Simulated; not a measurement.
# C2H5BOSi, SMILES OB1C=C1[SiH3]: a rigid torsion scan

Program: an electronic-structure code through its Python package.

`run_torsion.py`
```python
# -*- coding: utf-8 -*-
'''Rigid torsion scan of C2H5BOSi.'''

import dft as az
from ase import Atoms

atoms = Atoms(['O', 'B', 'C', 'C', 'Si', 'H', 'H', 'H', 'H', 'H'], positions=[
    (-2.1835, -0.101, -1.5527),
    (-0.8471, -0.1958, -1.1374),
    (0.5672, -0.4448, -1.4296),
    (0.2906, -0.1625, -0.0904),
    (0.6906, 0.0828, 1.6552),
    (-2.3294, 0.9195, -1.7898),
    (1.4094, -0.6644, -2.1291),
    (1.9087, -0.709, 1.9819),
    (1.0039, 1.5279, 1.9292),
    (-0.4273, -0.3038, 2.5656),
])

# relax first, so that the scan starts from a minimum
first = (
    az.Crystal.molecule_from_ase(atoms).calculation()
    .basis(gaussian='cc-pVDZ')
    .functional('cam_b3lyp')
    .relax(force_tolerance=0.02, max_steps=80)
)
atoms.positions = first.run(threads=1, backend='cpu').report['positions_ang']

start = atoms.get_dihedral(1, 3, 4, 7)
energies = {}
for turn in range(0, 121, 15):
    turned = atoms.copy()
    turned.set_dihedral(1, 3, 4, 7, start + turn, indices=[4, 7, 8, 9])
    calc = (
        az.Crystal.molecule_from_ase(turned).calculation()
        .basis(gaussian='cc-pVDZ')
        .functional('cam_b3lyp')
    )
    energies[round((start + turn) % 360)] = calc.run(threads=1, backend='cpu').report['free_energy_ev']
floor = min(energies.values())
print('dihedral B1-C3-Si4-H7 (deg)   E - E(min) (kcal/mol)')
for angle, e in sorted(energies.items()):
    print(f'{angle:8d} {23.060548 * (e - floor):14.3f}  ' + '#' * int(30 * (e - floor) / max(max(energies.values()) - floor, 1e-9)))
```

Output of `python run_torsion.py`:
```text
dihedral B1-C3-Si4-H7 (deg)   E - E(min) (kcal/mol)
     180          0.000
     195          0.080  ####
     210          0.275  ##############
     225          0.475  ########################
     240          0.574  ##############################
     255          0.520  ###########################
     270          0.351  ##################
     285          0.168  ########
     300          0.081  ####
```

The scan is rigid and the energies are electronic, in a modest basis. With rigid groups the curve can differ much from the relaxed path, the start wasn't checked as a minimum of this torsion, and equivalent turns needn't return to the same energy. Wall time of the script: 2.2 min on 1 thread of Arm Neoverse V1 (shared host), peak memory 0.32 GiB.
